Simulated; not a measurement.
# Zn2C: one candidate of a structure search, part 3 of 4

Aim: relax a trial structure of Zn2C and see where it ends.

DFT PBE, scalar-relativistic, plane waves, PAW. The steps go on from the part before.

## 7. Second relaxation, mesh chosen anew

File input.yaml:

```yaml
crystal:
  lattice:
    - [3.7620570397, 0.0, 0.0]
    - [0.0, 3.7620570397, 0.0]
    - [0.0, 0.0, 4.8393088708]
  atoms:
    - { symbol: Zn, position: [0.5, 0.0, 0.9219859908] }
    - { symbol: Zn, position: [0.0, 0.5, 0.0780140092] }
    - { symbol: C, position: [0.0, 0.0, 0.0] }
basis:
  ecutwfc: 420
kpoints:
  mp_grid: { grid: [12, 12, 10] }
hamiltonian:
  xc: pbe
scf:
  occupations: { method: gaussian, width: 0.1 }
output:
  forces: true
  stress: true
  eigenvalues: true
relax:
  adjacent_minimum: "off"
  f_tol: 0.01
  max_steps: 80
  cell: { stress_tol: 0.05 }
```

The run is started by

```console
dft run input.yaml --threads 1 --pin off --max-ram 2560MiB --backend cpu --events-out ev --progress --plain --runs-dir out
```

Output:

```text
Warning: RAYON_NUM_THREADS=1 ignored (pool sized by the plan → 1); use --threads N
[... 9 set-up lines as earlier in the session ...]
Crystal: 3 atoms, lattice volume = 68.491 Å³
Basis set: ecut = 420 eV, 1329 PW (Γ), exchange–correlation on 54×54×72 points (8 copies of the dense FFT grid, shifted against one another)
Bands: 18, of which v1, the nominal top of the filled ones, is band 14 counted from 1 (13 counted from 0)
[... 1 set-up line as earlier in the session ...]
Space group: P-4m2 (ITA 115), of the structure as read, at distance tolerance 4.1e-5 Å
k-points: 168 of 1440 (time reversal used)
[... 8 set-up lines as earlier in the session ...]
SCF iter   1: F=—  HF=-6886.526634 eV  |F-HF|=—  |Δ(HF+E_count)|=         —  Δρ=4.92e-3  dr2=2.81e-2  ethr=1.77e-3  ⟨swp⟩=5.4  Hψ=14975  notcnv=0
preconditioner: auto → LDOS  [metal: Δε(μ)=0.050 eV  Ē_g=10.545 eV  σ=0.100 eV  W_gap=0.28  n_scr=14 (ndim 8)  ℏωp=23.7 eV  f_vac=0.279  D(μ)=0.64/eV (n_scr^D=2)  β→1.0]
SCF iter   2: F=—  HF=-6886.525790 eV  |F-HF|=—  |Δ(HF+E_count)|=   8.44e-4  Δρ=2.89e-3  dr2=8.30e-3  ethr=1.00e-4  ⟨swp⟩=2.0  Hψ=6290  notcnv=0
preconditioner: auto → none  [metal: Δε(μ)=0.030 eV  Ē_g=10.529 eV  σ=0.100 eV  W_gap=0.17  n_scr=14 (ndim 8)  ℏωp=23.7 eV  f_vac=0.279  D(μ)=0.61/eV (n_scr^D=0)  β→0.5]
SCF iter   3: F=—  HF=-6886.524403 eV  |F-HF|=—  |Δ(HF+E_count)|=   1.39e-3  Δρ=8.74e-4  dr2=3.66e-4  ethr=2.96e-5  ⟨swp⟩=2.0  Hψ=5140  notcnv=0
SCF iter   4: F=—  HF=-6886.524540 eV  |F-HF|=—  |Δ(HF+E_count)|=   1.37e-4  Δρ=5.47e-4  dr2=1.21e-4  ethr=1.31e-6  ⟨swp⟩=2.0  Hψ=5219  notcnv=0
SCF iter   5: F=—  HF=-6886.524517 eV  |F-HF|=—  |Δ(HF+E_count)|=   2.30e-5  Δρ=9.80e-5  dr2=5.30e-6  ethr=4.34e-7  ⟨swp⟩=2.0  Hψ=5244  notcnv=0
SCF iter   6: F=—  HF=-6886.524682 eV  |F-HF|=—  |Δ(HF+E_count)|=   1.65e-4  Δρ=2.07e-5  dr2=1.75e-7  ethr=1.89e-8  ⟨swp⟩=2.0  Hψ=5383  notcnv=0
SCF iter   7: F=-6886.524682 eV  HF=-6886.524682 eV  |F-HF|=4.59e-9  |Δ(HF+E_count)|=   6.30e-7  Δρ=2.17e-6  dr2=2.37e-9  ethr=3.57e-10  ⟨swp⟩=5.6  Hψ=13627  notcnv=0
SCF 1 converged in 7 iterations: F = -6886.524682 eV  dr2 = 2.37e-9
relax step   1: F+E_penalty+E_count = -6886.52468226 eV  Δ(F+E_penalty+E_count) = +0.000e0 eV  max|allowed force component| = 1.943e-2 eV/Å  Δτ_max = 0.0000 Å  P = +0.010 GPa  Ω = 68.491 Å³  (7 SCF iters, dr2 threshold 1.00e-7 eV, accepted)
Crystal: 3 atoms, lattice volume = 68.390 Å³
[... 2 set-up lines as earlier in the session ...]
iter 1 solved again at ethr=8.42e-8 eV; its pass at ethr=3.10e-3 eV (dr2=2.36e-5 eV) is discarded
SCF iter   1: F=—  HF=-6886.524715 eV  |F-HF|=—  |Δ(HF+E_count)|=         —  Δρ=1.96e-4  dr2=2.30e-5  ethr=8.42e-8  ⟨swp⟩=2.1  Hψ=16801  notcnv=0
preconditioner: auto → none  [metal: Δε(μ)=0.004 eV  Ē_g=10.518 eV  σ=0.100 eV  W_gap=0.02  n_scr=14 (ndim 8)  ℏωp=23.8 eV  f_vac=0.280  D(μ)=0.62/eV (n_scr^D=0)]
SCF iter   2: F=—  HF=-6886.524873 eV  |F-HF|=—  |Δ(HF+E_count)|=   1.58e-4  Δρ=1.34e-4  dr2=1.22e-5  ethr=8.23e-8  ⟨swp⟩=2.0  Hψ=5384  notcnv=0
SCF iter   3: F=—  HF=-6886.524871 eV  |F-HF|=—  |Δ(HF+E_count)|=   2.24e-6  Δρ=6.23e-5  dr2=8.72e-7  ethr=4.36e-8  ⟨swp⟩=2.0  Hψ=5087  notcnv=0
SCF iter   4: F=—  HF=-6886.524871 eV  |F-HF|=—  |Δ(HF+E_count)|=   2.71e-7  Δρ=1.90e-5  dr2=8.95e-8  ethr=3.11e-9  ⟨swp⟩=2.7  Hψ=5340  notcnv=0
SCF iter   5: F=-6886.524871 eV  HF=-6886.524871 eV  |F-HF|=1.03e-8  |Δ(HF+E_count)|=   2.48e-8  Δρ=6.59e-6  dr2=1.35e-8  ethr=8.43e-11  ⟨swp⟩=5.0  Hψ=12356  notcnv=0
SCF 2 converged in 5 iterations: F = -6886.524871 eV  dr2 = 1.35e-8
relax step   2: F+E_penalty+E_count = -6886.52487084 eV  Δ(F+E_penalty+E_count) = -1.886e-4 eV  max|allowed force component| = 1.756e-2 eV/Å  Δτ_max = 0.0028 Å  P = +0.019 GPa  Ω = 68.390 Å³  energy of the carried Pulay correction = +8.561e-5 eV  (5 SCF iters, dr2 threshold 2.36e-8 eV, accepted)
Crystal: 3 atoms, lattice volume = 67.442 Å³
Basis set: ecut = 420 eV, 1295 PW (Γ), exchange–correlation on 54×54×72 points (8 copies of the dense FFT grid, shifted against one another)
iter 1 solved again at ethr=4.63e-6 eV; its pass at ethr=3.10e-3 eV (dr2=1.30e-3 eV) is discarded
SCF iter   1: F=—  HF=-6886.526032 eV  |F-HF|=—  |Δ(HF+E_count)|=         —  Δρ=1.73e-3  dr2=1.30e-3  ethr=4.63e-6  ⟨swp⟩=2.1  Hψ=18725  notcnv=0
preconditioner: auto → none  [metal: Δε(μ)=0.015 eV  Ē_g=10.500 eV  σ=0.100 eV  W_gap=0.09  n_scr=14 (ndim 8)  ℏωp=23.9 eV  f_vac=0.267  D(μ)=0.62/eV (n_scr^D=0)]
SCF iter   2: F=—  HF=-6886.525967 eV  |F-HF|=—  |Δ(HF+E_count)|=   6.57e-5  Δρ=1.02e-3  dr2=5.03e-4  ethr=4.63e-6  ⟨swp⟩=2.4  Hψ=5372  notcnv=0
SCF iter   3: F=—  HF=-6886.525902 eV  |F-HF|=—  |Δ(HF+E_count)|=   6.49e-5  Δρ=5.19e-4  dr2=9.01e-5  ethr=1.80e-6  ⟨swp⟩=2.0  Hψ=5236  notcnv=0
SCF iter   4: F=—  HF=-6886.526062 eV  |F-HF|=—  |Δ(HF+E_count)|=   1.61e-4  Δρ=2.21e-4  dr2=1.25e-5  ethr=3.22e-7  ⟨swp⟩=2.7  Hψ=4824  notcnv=0
SCF iter   5: F=—  HF=-6886.526066 eV  |F-HF|=—  |Δ(HF+E_count)|=   3.25e-6  Δρ=6.66e-5  dr2=1.31e-6  ethr=4.48e-8  ⟨swp⟩=2.0  Hψ=5160  notcnv=0
SCF iter   6: F=—  HF=-6886.526066 eV  |F-HF|=—  |Δ(HF+E_count)|=   2.88e-7  Δρ=1.24e-5  dr2=5.81e-8  ethr=4.68e-9  ⟨swp⟩=2.0  Hψ=5176  notcnv=0
SCF iter   7: F=-6886.526066 eV  HF=-6886.526066 eV  |F-HF|=4.62e-10  |Δ(HF+E_count)|=   4.39e-8  Δρ=1.37e-6  dr2=9.78e-10  ethr=6.88e-11  ⟨swp⟩=4.1  Hψ=10803  notcnv=0
SCF 3 converged in 7 iterations: F = -6886.526066 eV  dr2 = 9.78e-10
relax step   3: F+E_penalty+E_count = -6886.52606606 eV  Δ(F+E_penalty+E_count) = -1.195e-3 eV  max|allowed force component| = 8.766e-3 eV/Å  Δτ_max = 0.0261 Å  P = -0.142 GPa  Ω = 67.442 Å³  energy of the carried Pulay correction = +8.963e-4 eV  (7 SCF iters, dr2 threshold 1.93e-8 eV, accepted)
Crystal: 3 atoms, lattice volume = 66.959 Å³
Basis set: ecut = 420 eV, 1271 PW (Γ), exchange–correlation on 54×54×72 points (8 copies of the dense FFT grid, shifted against one another)
iter 1 solved again at ethr=2.96e-6 eV; its pass at ethr=3.10e-3 eV (dr2=8.29e-4 eV) is discarded
SCF iter   1: F=—  HF=-6886.526499 eV  |F-HF|=—  |Δ(HF+E_count)|=         —  Δρ=8.63e-4  dr2=8.30e-4  ethr=2.96e-6  ⟨swp⟩=2.0  Hψ=17227  notcnv=0
preconditioner: auto → none  [metal: Δε(μ)=0.012 eV  Ē_g=10.505 eV  σ=0.100 eV  W_gap=0.07  n_scr=14 (ndim 8)  ℏωp=24.0 eV  f_vac=0.266  D(μ)=0.61/eV (n_scr^D=0)]
SCF iter   2: F=—  HF=-6886.526468 eV  |F-HF|=—  |Δ(HF+E_count)|=   3.17e-5  Δρ=8.13e-4  dr2=6.80e-4  ethr=2.96e-6  ⟨swp⟩=2.0  Hψ=5386  notcnv=0
SCF iter   3: F=—  HF=-6886.526316 eV  |F-HF|=—  |Δ(HF+E_count)|=   1.52e-4  Δρ=1.32e-4  dr2=4.99e-6  ethr=2.43e-6  ⟨swp⟩=2.0  Hψ=4628  notcnv=0
SCF iter   4: F=—  HF=-6886.526464 eV  |F-HF|=—  |Δ(HF+E_count)|=   1.48e-4  Δρ=3.44e-5  dr2=5.12e-7  ethr=1.78e-8  ⟨swp⟩=2.0  Hψ=5370  notcnv=0
SCF iter   5: F=-6886.526464 eV  HF=-6886.526464 eV  |F-HF|=4.64e-8  |Δ(HF+E_count)|=   1.28e-7  Δρ=1.53e-5  dr2=7.83e-8  ethr=3.39e-10  ⟨swp⟩=6.1  Hψ=16272  notcnv=0
SCF 4 converged in 5 iterations: F = -6886.526464 eV  dr2 = 7.83e-8
relax step   4: F+E_penalty+E_count = -6886.52646358 eV  Δ(F+E_penalty+E_count) = -3.975e-4 eV  max|allowed force component| = 7.951e-4 eV/Å  Δτ_max = 0.0034 Å  P = +0.154 GPa  Ω = 66.959 Å³  energy of the carried Pulay correction = +1.314e-3 eV  (5 SCF iters, dr2 threshold 9.49e-8 eV, rejected (line search))
Crystal: 3 atoms, lattice volume = 67.232 Å³
Basis set: ecut = 420 eV, 1287 PW (Γ), exchange–correlation on 54×54×72 points (8 copies of the dense FFT grid, shifted against one another)
iter 1 solved again at ethr=1.06e-6 eV; its pass at ethr=3.10e-3 eV (dr2=2.96e-4 eV) is discarded
SCF iter   1: F=—  HF=-6886.526242 eV  |F-HF|=—  |Δ(HF+E_count)|=         —  Δρ=5.27e-4  dr2=2.97e-4  ethr=1.06e-6  ⟨swp⟩=2.0  Hψ=17218  notcnv=0
preconditioner: auto → none  [metal: Δε(μ)=0.014 eV  Ē_g=10.504 eV  σ=0.100 eV  W_gap=0.08  n_scr=14 (ndim 8)  ℏωp=24.0 eV  f_vac=0.269  D(μ)=0.61/eV (n_scr^D=0)]
SCF iter   2: F=—  HF=-6886.526229 eV  |F-HF|=—  |Δ(HF+E_count)|=   1.33e-5  Δρ=4.84e-4  dr2=2.31e-4  ethr=1.06e-6  ⟨swp⟩=2.0  Hψ=5387  notcnv=0
SCF iter   3: F=—  HF=-6886.526179 eV  |F-HF|=—  |Δ(HF+E_count)|=   4.98e-5  Δρ=1.20e-4  dr2=2.79e-6  ethr=8.27e-7  ⟨swp⟩=2.0  Hψ=4452  notcnv=0
SCF iter   4: F=—  HF=-6886.526329 eV  |F-HF|=—  |Δ(HF+E_count)|=   1.50e-4  Δρ=3.47e-5  dr2=3.96e-7  ethr=9.96e-9  ⟨swp⟩=2.0  Hψ=5373  notcnv=0
SCF iter   5: F=—  HF=-6886.526329 eV  |F-HF|=—  |Δ(HF+E_count)|=   6.72e-8  Δρ=1.27e-5  dr2=4.29e-8  ethr=1.41e-9  ⟨swp⟩=2.0  Hψ=5169  notcnv=0
SCF iter   6: F=—  HF=-6886.526329 eV  |F-HF|=—  |Δ(HF+E_count)|=   8.29e-9  Δρ=2.25e-6  dr2=2.11e-9  ethr=1.53e-10  ⟨swp⟩=2.1  Hψ=5123  notcnv=0
SCF iter   7: F=—  HF=-6886.526329 eV  |F-HF|=—  |Δ(HF+E_count)|=  9.16e-10  Δρ=4.80e-7  dr2=1.28e-10  ethr=7.53e-12  ⟨swp⟩=2.0  Hψ=5365  notcnv=0
SCF iter   8: F=-6886.526329 eV  HF=-6886.526329 eV  |F-HF|=3.64e-12  |Δ(HF+E_count)|=  2.36e-11  Δρ=1.17e-7  dr2=7.35e-12  ethr=1.00e-12  ⟨swp⟩=5.9  Hψ=14228  notcnv=0
SCF 5 converged in 8 iterations: F = -6886.526329 eV  dr2 = 7.35e-12
relax step   5: F+E_penalty+E_count = -6886.52632894 eV  Δ(F+E_penalty+E_count) = -2.629e-4 eV  max|allowed force component| = 1.331e-3 eV/Å  Δτ_max = 0.0011 Å  P = +0.001 GPa  Ω = 67.232 Å³  energy of the carried Pulay correction = +1.078e-3 eV  (8 SCF iters, accepted)
Crystal: 3 atoms, lattice volume = 67.149 Å³
iter 1 solved again at ethr=2.10e-8 eV; its pass at ethr=3.10e-3 eV (dr2=5.87e-6 eV) is discarded
SCF iter   1: F=—  HF=-6886.526258 eV  |F-HF|=—  |Δ(HF+E_count)|=         —  Δρ=6.60e-5  dr2=4.73e-6  ethr=2.10e-8  ⟨swp⟩=3.8  Hψ=19507  notcnv=0
preconditioner: auto → none  [metal: Δε(μ)=0.013 eV  Ē_g=10.505 eV  σ=0.100 eV  W_gap=0.08  n_scr=14 (ndim 8)  ℏωp=24.0 eV  f_vac=0.267  D(μ)=0.61/eV (n_scr^D=0)]
SCF iter   2: F=—  HF=-6886.526408 eV  |F-HF|=—  |Δ(HF+E_count)|=   1.50e-4  Δρ=6.15e-5  dr2=3.52e-6  ethr=1.69e-8  ⟨swp⟩=2.0  Hψ=5387  notcnv=0
SCF iter   3: F=—  HF=-6886.526406 eV  |F-HF|=—  |Δ(HF+E_count)|=   1.89e-6  Δρ=1.59e-5  dr2=1.17e-7  ethr=1.26e-8  ⟨swp⟩=2.1  Hψ=4889  notcnv=0
SCF iter   4: F=—  HF=-6886.526406 eV  |F-HF|=—  |Δ(HF+E_count)|=   5.09e-8  Δρ=3.12e-6  dr2=4.48e-9  ethr=4.18e-10  ⟨swp⟩=2.4  Hψ=5233  notcnv=0
SCF iter   5: F=—  HF=-6886.526406 eV  |F-HF|=—  |Δ(HF+E_count)|=   1.35e-9  Δρ=9.01e-7  dr2=4.68e-10  ethr=1.60e-11  ⟨swp⟩=2.0  Hψ=5284  notcnv=0
SCF iter   6: F=—  HF=-6886.526406 eV  |F-HF|=—  |Δ(HF+E_count)|=  1.33e-10  Δρ=7.02e-7  dr2=1.60e-10  ethr=1.67e-12  ⟨swp⟩=2.0  Hψ=5374  notcnv=0
SCF iter   7: F=-6886.526406 eV  HF=-6886.526406 eV  |F-HF|=8.19e-12  |Δ(HF+E_count)|=  1.82e-12  Δρ=1.94e-7  dr2=1.31e-11  ethr=1.00e-12  ⟨swp⟩=4.6  Hψ=15953  notcnv=0
SCF 6 converged in 7 iterations: F = -6886.526406 eV  dr2 = 1.31e-11
relax step   6: F+E_penalty+E_count = -6886.52640637 eV  Δ(F+E_penalty+E_count) = -7.743e-5 eV  max|allowed force component| = 7.525e-4 eV/Å  Δτ_max = 0.0003 Å  P = +0.009 GPa  Ω = 67.149 Å³  energy of the carried Pulay correction = +1.149e-3 eV  (7 SCF iters, accepted)
Crystal: 3 atoms, lattice volume = 66.912 Å³
iter 1 solved again at ethr=1.26e-7 eV; its pass at ethr=3.10e-3 eV (dr2=3.51e-5 eV) is discarded
SCF iter   1: F=—  HF=-6886.526472 eV  |F-HF|=—  |Δ(HF+E_count)|=         —  Δρ=1.60e-4  dr2=2.62e-5  ethr=1.26e-7  ⟨swp⟩=3.1  Hψ=19176  notcnv=0
preconditioner: auto → none  [metal: Δε(μ)=0.010 eV  Ē_g=10.504 eV  σ=0.100 eV  W_gap=0.06  n_scr=14 (ndim 8)  ℏωp=24.0 eV  f_vac=0.265  D(μ)=0.61/eV (n_scr^D=0)]
SCF iter   2: F=—  HF=-6886.526624 eV  |F-HF|=—  |Δ(HF+E_count)|=   1.51e-4  Δρ=1.48e-4  dr2=1.91e-5  ethr=9.35e-8  ⟨swp⟩=2.0  Hψ=5387  notcnv=0
SCF iter   3: F=—  HF=-6886.526619 eV  |F-HF|=—  |Δ(HF+E_count)|=   4.31e-6  Δρ=4.54e-5  dr2=1.00e-6  ethr=6.83e-8  ⟨swp⟩=2.1  Hψ=4939  notcnv=0
SCF iter   4: F=—  HF=-6886.526621 eV  |F-HF|=—  |Δ(HF+E_count)|=   1.23e-6  Δρ=6.91e-6  dr2=2.06e-8  ethr=3.57e-9  ⟨swp⟩=2.5  Hψ=5140  notcnv=0
SCF iter   5: F=—  HF=-6886.526621 eV  |F-HF|=—  |Δ(HF+E_count)|=   1.71e-8  Δρ=2.24e-6  dr2=2.72e-9  ethr=7.36e-11  ⟨swp⟩=2.0  Hψ=5348  notcnv=0
SCF iter   6: F=—  HF=-6886.526621 eV  |F-HF|=—  |Δ(HF+E_count)|=   1.04e-9  Δρ=1.35e-6  dr2=5.79e-10  ethr=9.70e-12  ⟨swp⟩=2.0  Hψ=5223  notcnv=0
SCF iter   7: F=-6886.526621 eV  HF=-6886.526621 eV  |F-HF|=2.73e-12  |Δ(HF+E_count)|=  2.18e-11  Δρ=2.95e-7  dr2=2.73e-11  ethr=1.00e-12  ⟨swp⟩=4.7  Hψ=16361  notcnv=0
SCF 7 converged in 7 iterations: F = -6886.526621 eV  dr2 = 2.73e-11
relax step   7: F+E_penalty+E_count = -6886.52662071 eV  Δ(F+E_penalty+E_count) = -2.143e-4 eV  max|allowed force component| = 1.964e-4 eV/Å  Δτ_max = 0.0007 Å  P = +0.007 GPa  Ω = 66.912 Å³  energy of the carried Pulay correction = +1.354e-3 eV  (7 SCF iters, accepted)
Basis set: ecut = 420 eV, 1271 PW (Γ), exchange–correlation on 54×54×64 points (8 copies of the dense FFT grid, shifted against one another)
Initial wavefunctions: pseudopotential atomic-orbital guess (no wavefunctions were taken with the density)
iter 1 solved again at ethr=3.61e-8 eV; its pass at ethr=3.10e-3 eV (dr2=1.01e-5 eV) is discarded
SCF iter   1: F=—  HF=-6886.525259 eV  |F-HF|=—  |Δ(HF+E_count)|=         —  Δρ=6.31e-5  dr2=5.69e-7  ethr=3.61e-8  ⟨swp⟩=3.0  Hψ=23295  notcnv=0
preconditioner: auto → none  [metal: Δε(μ)=0.010 eV  Ē_g=10.505 eV  σ=0.100 eV  W_gap=0.06  n_scr=14 (ndim 8)  ℏωp=24.0 eV  f_vac=0.261  D(μ)=0.61/eV (n_scr^D=0)]
SCF iter   2: F=—  HF=-6886.525421 eV  |F-HF|=—  |Δ(HF+E_count)|=   1.61e-4  Δρ=5.26e-5  dr2=9.26e-7  ethr=2.03e-9  ⟨swp⟩=2.0  Hψ=5389  notcnv=0
SCF iter   3: F=—  HF=-6886.525421 eV  |F-HF|=—  |Δ(HF+E_count)|=   5.55e-7  Δρ=2.32e-5  dr2=3.57e-7  ethr=2.03e-9  ⟨swp⟩=2.0  Hψ=5381  notcnv=0
SCF iter   4: F=—  HF=-6886.525421 eV  |F-HF|=—  |Δ(HF+E_count)|=   4.09e-8  Δρ=3.96e-6  dr2=9.43e-9  ethr=1.27e-9  ⟨swp⟩=2.0  Hψ=5370  notcnv=0
SCF iter   5: F=—  HF=-6886.525421 eV  |F-HF|=—  |Δ(HF+E_count)|=  2.94e-10  Δρ=1.94e-6  dr2=6.32e-10  ethr=3.37e-11  ⟨swp⟩=2.2  Hψ=5049  notcnv=0
SCF iter   6: F=—  HF=-6886.525421 eV  |F-HF|=—  |Δ(HF+E_count)|=   2.84e-9  Δρ=5.06e-7  dr2=6.16e-11  ethr=2.26e-12  ⟨swp⟩=2.0  Hψ=5383  notcnv=0
SCF iter   7: F=-6886.525421 eV  HF=-6886.525421 eV  |F-HF|=3.64e-12  |Δ(HF+E_count)|=  1.87e-10  Δρ=7.70e-8  dr2=1.11e-12  ethr=1.00e-12  ⟨swp⟩=5.6  Hψ=13347  notcnv=0
SCF 8 converged in 7 iterations: F = -6886.525421 eV  dr2 = 1.11e-12
relax step   8: F+E_penalty+E_count = -6886.52542124 eV  Δ(F+E_penalty+E_count) = +1.199e-3 eV  max|allowed force component| = 2.018e-4 eV/Å  Δτ_max = 0.0000 Å  P = -0.012 GPa  Ω = 66.912 Å³  stress off target by 3.21e-2 GPa  SCF on the basis re-selected at this cell (its energy is not comparable with the rows above)  (7 SCF iters)
basis re-selected at this cell: Δ(F+E_penalty+E_count) = +1.199e-3 eV, ΔP = -0.019 GPa vs the last step (what re-selecting the basis moved, of the pressure what is left beyond the Pulay correction that the steps carried, after the strain that the cell walked since its last selection, with what the two solves' SCF thresholds leave and, on support functions, any second-order correction that the steps lacked; it is no measure of the basis error at this ecutwfc). The dense FFT grid was sized anew with the basis: this SCF ran on 27×27×32 points, the steps before it on 27×27×36, so part of this shift can come from that change (see relax.cell in the input reference). This SCF's stress stands 3.21e-2 GPa from its target on what of the cell is left free (relax.cell.stress_tol is 5.00e-2 GPa) and its largest allowed force component is 2.02e-4 eV/Å (relax.f_tol is 1.00e-2 eV/Å): within both
SCF converged after 7 iterations
Free energy (F): -6886.525421 eV
Harris-Foulkes:  -6886.525421 eV  (|F-HF|=3.64e-12)
Internal energy: -6886.522350 eV  (E = F + TS)
E sigma→0 (E₀):  -6886.523885 eV
Entropy (-TS):   -0.003072 eV (-1.024 meV/atom)
Fermi energy:    3.795717 eV
--- Per-component energies (eV) ---
  E_band       = -71.634210
  E_kinetic    = 346.764523
  E_local      = -4706.873949  (includes V_loc(G=0)·N_el)
  E_nonlocal   = 1245.749891
  E_hartree    = 1994.517010
  E_xc         = -321.717621
  E_vxc        = -162.200939  (∫ρ·V_xc dr)
  E_paw        = -3745.328370  (= ΣΔE_a)
  E_vpaw       = -784.107073  (= ΣTr[D̂ρ^β])
  E_aug_tail   = -0.000687  (compensation charges beyond the density's cutoff)
  E_ewald      = -1699.633147
  E_smearing   = -0.003072  (= −TS)
  E_closure    = 0.000000  (closes the sum)
  Σ components = -6886.525421   (vs F -6886.525421, Δ=0.00e0)
--- Forces (eV/Å), atoms counted from 1 ---
  atom   1  Zn    -0.00000000     0.00000000    -0.00020183
  atom   2  Zn    -0.00000000     0.00000000     0.00020183
  atom   3  C      0.00000000    -0.00000000    -0.00000000
  max |Σ_I F_I| component: 3.33e-16 eV/Å
--- Stress (GPa, compression-positive) ---
       -0.002427       0.000000      -0.000000
        0.000000      -0.002427       0.000000
       -0.000000       0.000000      -0.032079
  P = ⅓ Tr σ = -0.0123 GPa (-0.123 kbar)
--- Band table (eV; the first three rows and the last of 168) ---
  k-point 0: bands = ["-8.3382", "-3.5819", "-3.5563", "-3.3012", "-3.2829", "-3.2829", "-3.1194", "-3.1194", "-3.0313", "-2.7594", "-2.6732", "1.6819", "1.6819", "2.2067", "4.5554", "7.9642", "8.1140", "10.2711"]
  k-point 1: bands = ["-8.3344", "-3.5818", "-3.5555", "-3.3008", "-3.2832", "-3.2832", "-3.1200", "-3.1200", "-3.0311", "-2.7475", "-2.6732", "1.6862", "1.6862", "2.0522", "4.6860", "7.9537", "8.1727", "10.3440"]
  k-point 2: bands = ["-8.3244", "-3.5816", "-3.5536", "-3.2997", "-3.2839", "-3.2839", "-3.1215", "-3.1215", "-3.0305", "-2.7149", "-2.6734", "1.6979", "1.6979", "1.7084", "4.9664", "7.9095", "8.3188", "10.5801"]
  k-point 167: bands = ["-6.3784", "-4.3472", "-4.3472", "-3.3744", "-3.2335", "-3.2335", "-3.2096", "-3.1228", "-3.0094", "-3.0094", "-2.6215", "0.5226", "0.5226", "3.3881", "3.7837", "7.0762", "7.0762", "9.1790"]
--- Relaxed structure (7 steps of the walk, 6 accepted, 1 SCFs on fresh bases) ---
  F+E_penalty+E_count = -6886.52542124 eV   max|allowed force component| = 2.018e-4 eV/Å   (the final SCF, on the basis selected at the relaxed cell)
  cell:  # Å, volume = 66.9119 Å³
    - [3.7578126169971218, 0.0, 8.429363512744831e-32]
    - [0.0, 3.7578126169971218, 0.0]
    - [1.084308217338375e-31, 0.0, 4.73841808686399]
  atoms:
    - { symbol: Zn, position: [0.49999999999999994, 0.0, 0.9160445029727448] }
    - { symbol: Zn, position: [-1.796893038426197e-32, 0.49999999999999994, 0.08395549702725515] }
    - { symbol: C, position: [-3.4427651519704197e-32, 0.0, 1.349401336733507e-79] }
```

Wall time 5.3 min (1 thread of Intel Xeon at 2.50GHz (Skylake/Cascade Lake), shared host); peak memory 0.54 GiB.

The steps of the relaxation:

| step | energy from step 1 (eV/cell) | largest force component (eV/Å) | pressure (GPa) | volume (Å³) |
| --- | --- | --- | --- | --- |
| 1 | 0.0000 | 0.0194 | 0.01 | 68.49 |
| 2 | -0.0002 | 0.0176 | 0.02 | 68.39 |
| 3 | -0.0014 | 0.0088 | -0.14 | 67.44 |
| 4 | -0.0018 | 0.0008 | 0.15 | 66.96 |
| 5 | -0.0016 | 0.0013 | 0.00 | 67.23 |
| 6 | -0.0017 | 0.0008 | 0.01 | 67.15 |
| 7 | -0.0019 | 0.0002 | 0.01 | 66.91 |
| 8 | -0.0007 | 0.0002 | -0.01 | 66.91 |

Step 1 is the start. Step 8 repeats the geometry before it on a plane-wave basis chosen anew for that cell, so its energy need not be comparable with the rows above. Step 4 was tried and not accepted.

|  | before | after | change |
| --- | --- | --- | --- |
| a (Å) | 3.762 | 3.758 | -0.1 % |
| b (Å) | 3.762 | 3.758 | -0.1 % |
| c (Å) | 4.839 | 4.738 | -2.1 % |
| volume (Å³/atom) | 22.83 | 22.30 | -2.3 % |
| shortest distance (Å) | 1.919 | 1.921 | +0.1 % |
| space group (0.01 Å) | P-4m2 | P-4m2 | same |

Forces and stress were held to the start's 8 operations: a distortion of lower symmetry was not tested.

## 8. A run with other settings

File input.yaml:

```yaml
crystal:
  lattice:
    - [3.757812617, 0.0, 0.0]
    - [0.0, 3.757812617, 0.0]
    - [0.0, 0.0, 4.7384180869]
  atoms:
    - { symbol: Zn, position: [0.5, 0.0, 0.916044503] }
    - { symbol: Zn, position: [0.0, 0.5, 0.083955497] }
    - { symbol: C, position: [0.0, 0.0, 0.0] }
basis:
  ecutwfc: 420
kpoints:
  mp_grid: { grid: [12, 12, 10] }
hamiltonian:
  xc: pbe
  hubbard: { sites: [{ species: Zn, l: f, u_eff: 4.0 }] }
scf:
  occupations: { method: gaussian, width: 0.1 }
  max_iter: 100
output:
  forces: true
  eigenvalues: true
  stress: true
```

The run is started by

```console
dft run input.yaml --threads 1 --pin off --max-ram 2560MiB --backend cpu --events-out ev --progress --plain --runs-dir out
```

Output:

```text
Error: inconsistent input (hamiltonian.hubbard.sites[].l, hamiltonian.hubbard.sites[].shell): the file of Zn doesn't list 4f, and it can't be added: PBE doesn't bind the shell 4f of the free atom, whose level lies at +1.11 eV. Type an atom or ion with it (hamiltonian.pseudopotentials.projection_atoms), take another file or name another shell
```

It took 0.2 s on 1 thread of Intel Xeon at 2.50GHz (Skylake/Cascade Lake), shared host; peak memory 0.086 GiB.

[end of part 3 of 4]
